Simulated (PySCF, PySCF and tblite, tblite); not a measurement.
**1-acetoxy-2-fluorobenzene (C8H7FO2): a path driven as rotation about a bond, and NMR exchange**

How fast is rotation about a bond in 1-acetoxy-2-fluorobenzene (C8H7FO2) (`CC(=O)Oc1ccccc1F`), and when do the exchanging lines merge?

Computed with tblite 0.8.0 (tight binding) and PySCF 2.14.0 (DFT, with response routines of our own); each step states its level. Atoms count from 0 throughout.

### 1 The molecule as given

18 atoms, charge 0, multiplicity 1; geometry from: force field or distance geometry start.

Bonds of the start (Å): C0–C1 1.51, C0–H11 1.09, C0–H12 1.08, C0–H13 1.09, C1–O2 1.23, C1–O3 1.39, C4–C5 1.39, C4–C9 1.40, C5–C6 1.39, C5–H14 1.10, C6–C7 1.39, C6–H15 1.09, C7–C8 1.40, C7–H16 1.09, C8–C9 1.38, C8–H17 1.09, C9–F10 1.34, O3–C4 1.40.

### 2 GFN2-xTB relaxation, start minimum

What the job is given:

```
{"job": {"xc": "GFN2-xTB", "basis": "xTB", "kind": "relax"}, "charge": 0, "multiplicity": 1}
C      3.397500    -0.308900     0.028500
C      1.936100    -0.330300     0.410200
O      1.526200    -0.842400     1.454800
O      1.202000     0.328900    -0.565300
C     -0.170800     0.252800    -0.312000
C     -0.830500     1.382900     0.164000
C     -2.205500     1.336000     0.364900
C     -2.913200     0.170900     0.077000
C     -2.250100    -0.957100    -0.431200
C     -0.884600    -0.903600    -0.628000
F     -0.249500    -1.971500    -1.140700
H      3.743800     0.722900     0.015100
H      3.513600    -0.773600    -0.939300
H      3.976900    -0.871000     0.759600
H     -0.274700     2.298100     0.394500
H     -2.732100     2.204400     0.770400
H     -3.993300     0.135200     0.237200
H     -2.800700    -1.867200    -0.671400
```

The run is started by

```console
> OMP_NUM_THREADS=1 python ens_run.py task.json out
```

The driver reads the study from task.json and runs its stages one after another.

Log:

```text
step      E/eV     max force
  0    -913.08506    3.080
  1    -913.19549    2.798
  2    -913.26027    0.433
  3    -913.26921    0.245
  4    -913.27496    0.150
  5    -913.27690    0.119
  6    -913.27831    0.068
  7    -913.27882    0.057
  8    -913.27921    0.035
  9    -913.27940    0.033
 10    -913.27952    0.025
 11    -913.27965    0.034
 12    -913.27982    0.034
 13    -913.28000    0.047
 14    -913.28019    0.043
 15    -913.28035    0.038
 16    -913.28051    0.034
 17    -913.28068    0.033
 18    -913.28087    0.035
 19    -913.28114    0.046
 20    -913.28152    0.069
 21    -913.28198    0.076
 22    -913.28245    0.062
 23    -913.28291    0.059
 24    -913.28347    0.081
 25    -913.28419    0.102
 26    -913.28494    0.091
 27    -913.28550    0.049
 28    -913.28583    0.039
 29    -913.28607    0.043
 30    -913.28630    0.046
 31    -913.28651    0.031
 32    -913.28667    0.042
 33    -913.28684    0.037
 34    -913.28704    0.041
 35    -913.28730    0.044
 36    -913.28754    0.041
 37    -913.28774    0.037
 38    -913.28792    0.036
 39    -913.28808    0.034
 40    -913.28823    0.034
 41    -913.28837    0.035
 42    -913.28853    0.037
 43    -913.28869    0.038
 44    -913.28884    0.032
 45    -913.28899    0.072
 46    -913.28915    0.047
 47    -913.28932    0.033
 48    -913.28946    0.027
 49    -913.28963    0.029
 50    -913.28982    0.048
 51    -913.29004    0.041
 52    -913.29027    0.050
 53    -913.29049    0.041
 54    -913.29070    0.041
 55    -913.29091    0.046
 56    -913.29112    0.037
 57    -913.29122    0.029
 58    -913.29131    0.021
 59    -913.29141    0.032
 60    -913.29149    0.030
 61    -913.29153    0.016
 62    -913.29154    0.008
 63    -913.29154    0.006
 64    -913.29155    0.006
 65    -913.29155    0.006
 66    -913.29155    0.005
 67    -913.29156    0.006
 68    -913.29156    0.006
 69    -913.29157    0.006
 70    -913.29157    0.005
 71    -913.29158    0.009
 72    -913.29159    0.010
 73    -913.29160    0.009
 74    -913.29161    0.008
 75    -913.29162    0.008
 76    -913.29163    0.008
 77    -913.29164    0.012
 78    -913.29165    0.013
 79    -913.29167    0.011
 80    -913.29168    0.009
 81    -913.29170    0.008
 82    -913.29172    0.010
 83    -913.29174    0.013
 84    -913.29177    0.019
 85    -913.29182    0.023
 86    -913.29189    0.023
 87    -913.29197    0.018
 88    -913.29203    0.019
 89    -913.29208    0.019
 90    -913.29212    0.017
 91    -913.29216    0.016
 92    -913.29218    0.010
 93    -913.29219    0.018
 94    -913.29220    0.007
 95    -913.29221    0.006
 96    -913.29222    0.006
 97    -913.29223    0.006
 98    -913.29223    0.005
 99    -913.29224    0.005
100    -913.29224    0.005
101    -913.29225    0.007
102    -913.29225    0.006
103    -913.29226    0.007
104    -913.29227    0.009
105    -913.29228    0.009
106    -913.29230    0.010
107    -913.29231    0.011
108    -913.29233    0.013
109    -913.29235    0.014
110    -913.29238    0.014
111    -913.29242    0.014
112    -913.29246    0.015
113    -913.29249    0.014
114    -913.29251    0.010
115    -913.29253    0.011
116    -913.29254    0.019
117    -913.29256    0.009
118    -913.29258    0.007
119    -913.29260    0.007
120    -913.29261    0.011
121    -913.29263    0.011
122    -913.29264    0.007
123    -913.29265    0.007
124    -913.29266    0.005
125    -913.29266    0.004
126    -913.29266    0.004
127    -913.29266    0.003
```

The energy fell by 0.208 eV, and the atoms moved 0.18 Å (root mean square).

### 3 Relaxed scan, rotation

What the job is given:

```
{"job": {"xc": "GFN2-xTB", "basis": "xTB", "coordinate": [["t", [5, 4, 3, 1], 0.5], ["t", [9, 4, 3, 1], 0.5]], "kind": "drive"}, "charge": 0, "multiplicity": 1}
C      3.410707    -0.329159    -0.012743
C      1.971416    -0.434131     0.401907
O      1.532153    -1.135559     1.266717
O      1.208725     0.401292    -0.344189
C     -0.168131     0.321670    -0.203914
C     -0.883911     1.420206     0.245762
C     -2.262029     1.352406     0.351545
C     -2.932683     0.187042     0.021226
C     -2.230185    -0.916507    -0.430261
C     -0.855172    -0.840689    -0.542405
F     -0.169784    -1.899204    -1.012007
H      3.638246     0.683136    -0.333006
H      3.573608    -1.004394    -0.851245
H      4.051151    -0.630756     0.810384
H     -0.346411     2.318318     0.506524
H     -2.811546     2.212720     0.700518
H     -4.006408     0.134311     0.112066
H     -2.728505    -1.834385    -0.698535
```

Log:

```text
point  coordinate     E/eV
  0     42.400     -913.27424
  1     57.100     -913.21894
  2     71.900     -913.13210
  3     87.300     -913.05197
  4    103.700     -913.10152
  5    118.500     -913.19191
  6    133.200     -913.26193
  7    147.800     -913.28934
  8    162.700     -913.28612
  9    177.700     -913.27774
 10    192.900     -913.28115
 11    207.900     -913.29531
```

The highest point is number 3, 5.1 kcal/mol above the first.

### 4 Nudged elastic band, leg 1

The job, as its differences from that of step 3:

```diff
@@ -1,2 +1,2 @@
-{"job": {"xc": "GFN2-xTB", "basis": "xTB", "coordinate": [["t", [5, 4, 3, 1], 0.5], ["t", [9, 4, 3, 1], 0.5]], "kind": "drive"}, "charge": 0, "multiplicity": 1}
+{"job": {"xc": "GFN2-xTB", "basis": "xTB", "kind": "neb"}, "charge": 0, "multiplicity": 1}
 C      3.410707    -0.329159    -0.012743
```

Log:

```text
image   E - E0 / eV
  0       0.0000
  1       0.0393
  2       0.1408
  3       0.2480
  4       0.1697
  5       0.0443
  6       0.0000
```

The highest point is number 3, 5.7 kcal/mol above the first.

### 5 Saddle search, leg 1

What the job is given:

```
{"job": {"xc": "GFN2-xTB", "basis": "xTB", "kind": "saddle"}, "charge": 0, "multiplicity": 1}
C      3.470379    -0.070311     0.038180
C      2.120683    -0.744822     0.068963
O      1.944623    -1.924832     0.037254
O      1.168532     0.213653     0.133848
C     -0.206884     0.100390     0.075589
C     -0.847623     1.335952     0.198630
C     -2.217433     1.458967     0.105547
C     -2.996239     0.333529    -0.110084
C     -2.386823    -0.899656    -0.212771
C     -1.006824    -1.023382    -0.120566
F     -0.518834    -2.265739    -0.244468
H      3.389557     0.969558     0.337477
H      3.858279    -0.125352    -0.977383
H      4.153885    -0.606570     0.690364
H     -0.222849     2.200394     0.360126
H     -2.674468     2.431966     0.194178
H     -4.067815     0.415308    -0.200220
H     -2.960146    -1.799054    -0.374665
```

Log:

```text
step      E/eV     max force
  0    -913.04465   0.0330
  1    -913.04422   0.1055
  2    -913.04429   0.0251
  3    -913.04392   0.0744
  4    -913.04417   0.0252
  5    -913.04425   0.0171
  6    -913.04441   0.0171
  7    -913.04474   0.0312
  8    -913.04530   0.0327
  9    -913.04580   0.0396
 10    -913.04634   0.0188
 11    -913.04672   0.0285
 12    -913.04697   0.0628
 13    -913.04689   0.0104
 14    -913.04709   0.0181
 15    -913.04729   0.0212
 16    -913.04751   0.0127
 17    -913.04775   0.0335
 18    -913.04762   0.0057
 19    -913.04777   0.0108
 20    -913.04792   0.0136
 21    -913.04807   0.0077
 22    -913.04825   0.0208
 23    -913.04843   0.0251
 24    -913.04860   0.0262
 25    -913.04876   0.0262
 26    -913.04896   0.0255
 27    -913.04905   0.0636
 28    -913.04909   0.0104
 29    -913.04920   0.0247
 30    -913.04930   0.0303
 31    -913.04942   0.0172
 32    -913.04949   0.0310
 33    -913.04956   0.0132
 34    -913.04961   0.0238
 35    -913.04966   0.0128
 36    -913.04969   0.0233
 37    -913.04971   0.0014
lowest wavenumbers (cm-1): -74.1 26.1 75.6 162.1 174.9 247.9
```

Point group C1; 1 imaginary mode, 74i cm⁻¹, carried by O2, F10, O3. Steps downhill from it reached both ends.

### 6 Nudged elastic band, leg 2

What the job is given:

```
{"job": {"xc": "GFN2-xTB", "basis": "xTB", "kind": "neb"}, "charge": 0, "multiplicity": 1}
C      3.406787    -0.328236     0.110232
C      1.990425    -0.330845    -0.388138
O      1.601973    -0.805941    -1.415896
O      1.182480     0.302773     0.496196
C     -0.184538     0.262407     0.268695
C     -0.887520     1.438881     0.060912
C     -2.256999     1.401900    -0.134387
C     -2.931343     0.192684    -0.135185
C     -2.242104    -0.988868     0.074736
C     -0.876152    -0.945613     0.278307
F     -0.205803    -2.087875     0.516054
H      3.603584     0.571128     0.685876
H      4.089476    -0.410149    -0.729940
H      3.541761    -1.193018     0.757908
H     -0.346961     2.372317     0.055818
H     -2.796330     2.322512    -0.294163
H     -3.997619     0.166398    -0.297306
H     -2.743804    -1.943327     0.084713
```

Log:

```text
image   E - E0 / eV
  0       0.0000
  1       0.0065
  2       0.0139
  3       0.0150
  4       0.0058
  5      -0.0090
  6      -0.0159
```

The highest point is number 3, 0.3 kcal/mol above the first.

### 7 Saddle search, leg 2

What the job is given:

```
{"job": {"xc": "GFN2-xTB", "basis": "xTB", "kind": "saddle"}, "charge": 0, "multiplicity": 1}
C      3.428120    -0.246349     0.091488
C      2.022183    -0.141778    -0.426796
O      1.687056    -0.140523    -1.577218
O      1.157127    -0.031711     0.604995
C     -0.201257     0.059029     0.323329
C     -0.786309     1.275133     0.006863
C     -2.151074     1.349907    -0.210501
C     -2.935756     0.212689    -0.135208
C     -2.362654    -1.011441     0.162520
C     -1.001658    -1.077792     0.393510
F     -0.435985    -2.261039     0.695886
H      3.647136     0.629667     0.696470
H      4.120030    -0.310046    -0.741311
H      3.523141    -1.126291     0.722632
H     -0.163278     2.153432    -0.066744
H     -2.599068     2.302960    -0.442008
H     -3.997505     0.278067    -0.312105
H     -2.950249    -1.913914     0.214198
```

Log:

```text
step      E/eV     max force
  0    -913.27766   0.0532
  1    -913.27880   0.1056
  2    -913.27905   0.0447
  3    -913.27918   0.0669
  4    -913.27919   0.0955
  5    -913.27940   0.0295
  6    -913.27943   0.0926
  7    -913.27955   0.0220
  8    -913.27967   0.0470
  9    -913.27964   0.0107
 10    -913.27974   0.0139
 11    -913.27983   0.0117
 12    -913.27989   0.0318
 13    -913.27988   0.0050
 14    -913.27992   0.0103
 15    -913.27996   0.0130
 16    -913.27999   0.0076
 17    -913.28000   0.0064
 18    -913.28000   0.0022
lowest wavenumbers (cm-1): -37.0 56.7 75.8 84.7 178.9 268.5
```

Point group C1; 1 imaginary mode, 37i cm⁻¹, carried by O2, F10, O3. Steps downhill from it reached both ends.

### 8 Shieldings, start: PBE0/pcSseg-1

What the job is given:

```
{"job": {"kind": "nmr", "xc": "PBE0", "basis": "pcSseg-1", "pop": false}, "charge": 0, "multiplicity": 1}
C      3.410707    -0.329159    -0.012743
C      1.971416    -0.434131     0.401907
O      1.532153    -1.135559     1.266717
O      1.208725     0.401292    -0.344189
C     -0.168131     0.321670    -0.203914
C     -0.883911     1.420206     0.245762
C     -2.262029     1.352406     0.351545
C     -2.932683     0.187042     0.021226
C     -2.230185    -0.916507    -0.430261
C     -0.855172    -0.840689    -0.542405
F     -0.169784    -1.899204    -1.012007
H      3.638246     0.683136    -0.333006
H      3.573608    -1.004394    -0.851245
H      4.051151    -0.630756     0.810384
H     -0.346411     2.318318     0.506524
H     -2.811546     2.212720     0.700518
H     -4.006408     0.134311     0.112066
H     -2.728505    -1.834385    -0.698535
```

Log:

```text
coarse grid: 16288 points
cycle   1  E = -558.4079920387  dE =  2.170e+00  |g| = 9.863e-01  |ddm| = 4.207e+00
cycle   2  E = -558.0045226047  dE =  4.035e-01  |g| = 1.767e+00  |ddm| = 1.933e+00
cycle   3  E = -558.5751000574  dE = -5.706e-01  |g| = 3.046e-01  |ddm| = 1.409e+00
cycle   4  E = -558.5917101813  dE = -1.661e-02  |g| = 9.397e-02  |ddm| = 2.786e-01
cycle   5  E = -558.5930425698  dE = -1.332e-03  |g| = 2.911e-02  |ddm| = 7.041e-02
cycle   6  E = -558.5932337166  dE = -1.911e-04  |g| = 6.295e-03  |ddm| = 2.812e-02
cycle   7  E = -558.5932410527  dE = -7.336e-06  |g| = 2.910e-03  |ddm| = 7.487e-03
final grid: 161288 points
cycle   8  E = -558.6850398745  dE = -3.086e-05  |g| = 1.366e-02  |ddm| = 4.037e-02
cycle   9  E = -558.6849845518  dE =  5.532e-05  |g| = 2.191e-02  |ddm| = 2.494e-02
cycle  10  E = -558.6850758884  dE = -9.134e-05  |g| = 2.325e-03  |ddm| = 1.549e-02
cycle  11  E = -558.6850768919  dE = -1.003e-06  |g| = 6.002e-04  |ddm| = 1.920e-03
cycle  12  E = -558.6850769510  dE = -5.904e-08  |g| = 1.805e-04  |ddm| = 5.490e-04
cycle  13  E = -558.6850769571  dE = -6.097e-09  |g| = 5.672e-05  |ddm| = 1.783e-04
cycle  14  E = -558.6850769578  dE = -7.374e-10  |g| = 2.067e-05  |ddm| = 7.169e-05
converged SCF energy = -558.6850769578

GIAO shielding tensors (ppm)
atom      isotropic    diamagn.    paramagn.     s11        s22        s33       span
  0 C      164.041     249.809     -85.769    143.618    155.359    193.144     49.526
  1 C       12.913     249.697    -236.784    -97.276     65.781     70.233    167.509
  2 O     -120.093     404.366    -524.459   -404.628   -238.956    283.303    687.931
  3 O       94.484     406.897    -312.414    -44.792    116.169    212.074    256.866
  4 C       39.914     258.004    -218.090    -33.287     39.821    113.206    146.493
  5 C       57.362     252.671    -195.309    -35.918     43.624    164.380    200.298
  6 C       57.860     254.718    -196.857    -48.430     44.296    177.716    226.146
  7 C       54.505     255.448    -200.943    -51.763     38.681    176.597    228.359
  8 C       64.064     257.894    -193.830    -23.045     48.666    166.570    189.615
  9 C       21.898     247.721    -225.823    -51.502     27.512     89.685    141.187
 10 F      298.024     477.511    -179.487    218.310    280.088    395.675    177.365
 11 H       29.378      29.019       0.359     25.006     29.084     34.042      9.036
 12 H       29.119      27.750       1.369     25.719     27.775     33.864      8.144
 13 H       29.638      26.474       3.164     25.799     27.692     35.424      9.626
 14 H       24.266      32.765      -8.499     20.457     24.033     28.309      7.852
 15 H       24.300      29.866      -5.566     20.805     25.318     26.777      5.972
 16 H       24.212      29.236      -5.024     20.817     25.255     26.565      5.748
 17 H       24.247      30.348      -6.101     20.648     24.525     27.567      6.920
```

Run time: 32 s. Hardware: 1 thread of Arm Neoverse V2, shared host; peak memory 1.1 GiB.

Key values: HOMO -7.33 eV, LUMO -0.64 eV; dipole 2.09 D.

### 9 Shieldings, saddle of leg 1: PBE0/pcSseg-1

What the job is given:

```
{"job": {"kind": "nmr", "xc": "PBE0", "basis": "pcSseg-1", "pop": false}, "charge": 0, "multiplicity": 1}
C      3.470391    -0.079171     0.110786
C      2.122678    -0.754289     0.040067
O      1.944573    -1.932462    -0.021841
O      1.173857     0.210157     0.055729
C     -0.201871     0.101242     0.001633
C     -0.835227     1.346307     0.037954
C     -2.207693     1.467810    -0.004681
C     -2.996908     0.331968    -0.086048
C     -2.393411    -0.907780    -0.123166
C     -1.010859    -1.030265    -0.080110
F     -0.531110    -2.281310    -0.121867
H      3.507640     0.579682     0.974325
H      3.619535     0.521585    -0.783366
H      4.246951    -0.834107     0.180312
H     -0.203043     2.218111     0.101280
H     -2.659340     2.446892     0.025577
H     -4.071994     0.410362    -0.120249
H     -2.974171    -1.814732    -0.186335
```

Log:

```text
coarse grid: 16288 points
cycle   1  E = -558.3868191013  dE =  2.188e+00  |g| = 1.004e+00  |ddm| = 4.196e+00
cycle   2  E = -557.9473388934  dE =  4.395e-01  |g| = 1.827e+00  |ddm| = 2.124e+00
cycle   3  E = -558.5618656306  dE = -6.145e-01  |g| = 3.104e-01  |ddm| = 1.559e+00
cycle   4  E = -558.5789469647  dE = -1.708e-02  |g| = 9.877e-02  |ddm| = 2.788e-01
cycle   5  E = -558.5804453785  dE = -1.498e-03  |g| = 3.232e-02  |ddm| = 7.977e-02
cycle   6  E = -558.5806863401  dE = -2.410e-04  |g| = 7.278e-03  |ddm| = 3.177e-02
cycle   7  E = -558.5806973734  dE = -1.103e-05  |g| = 3.062e-03  |ddm| = 8.424e-03
cycle   8  E = -558.5806996849  dE = -2.312e-06  |g| = 6.276e-04  |ddm| = 2.933e-03
final grid: 161288 points
cycle   9  E = -558.6715201484  dE = -3.239e-05  |g| = 1.431e-02  |ddm| = 4.496e-02
cycle  10  E = -558.6714666582  dE =  5.349e-05  |g| = 2.248e-02  |ddm| = 2.455e-02
cycle  11  E = -558.6715581600  dE = -9.150e-05  |g| = 2.522e-03  |ddm| = 1.581e-02
cycle  12  E = -558.6715592852  dE = -1.125e-06  |g| = 6.423e-04  |ddm| = 2.050e-03
cycle  13  E = -558.6715593548  dE = -6.957e-08  |g| = 1.728e-04  |ddm| = 5.658e-04
cycle  14  E = -558.6715593604  dE = -5.635e-09  |g| = 5.005e-05  |ddm| = 1.643e-04
cycle  15  E = -558.6715593610  dE = -5.034e-10  |g| = 2.279e-05  |ddm| = 6.152e-05
converged SCF energy = -558.6715593610

GIAO shielding tensors (ppm)
atom      isotropic    diamagn.    paramagn.     s11        s22        s33       span
  0 C      161.972     248.741     -86.770    136.967    155.535    193.412     56.446
  1 C       19.592     246.456    -226.864    -95.669     67.840     86.605    182.274
  2 O     -139.605     402.888    -542.493   -450.297   -229.645    261.127    711.424
  3 O       96.497     406.014    -309.517    -38.848    160.846    167.494    206.343
  4 C       41.687     255.986    -214.299    -23.458     33.413    115.104    138.562
  5 C       57.789     253.875    -196.086    -31.157     44.885    159.641    190.798
  6 C       57.708     253.855    -196.147    -48.726     44.765    177.084    225.810
  7 C       55.249     255.593    -200.344    -50.577     40.268    176.055    226.631
  8 C       60.702     257.188    -196.486    -29.289     48.871    162.523    191.812
  9 C       27.853     247.129    -219.275    -32.570     23.267     92.862    125.432
 10 F      274.928     477.293    -202.365    224.079    265.802    334.903    110.825
 11 H       29.336      28.798       0.538     25.423     28.826     33.758      8.335
 12 H       29.271      28.394       0.877     25.702     28.384     33.728      8.025
 13 H       29.749      25.968       3.781     25.336     28.334     35.578     10.242
 14 H       24.290      33.110      -8.819     20.257     24.043     28.571      8.314
 15 H       24.365      30.141      -5.776     20.959     25.274     26.861      5.901
 16 H       24.315      29.180      -4.866     21.021     25.293     26.631      5.610
 17 H       24.200      30.130      -5.930     20.551     24.340     27.709      7.157
```

It took 32 s on 1 thread of Arm Neoverse V2, shared host; peak memory 1.1 GiB.

This run: HOMO -7.19 eV, LUMO -0.74 eV; dipole 3.16 D.

(Part 1 of 3 ends here.)
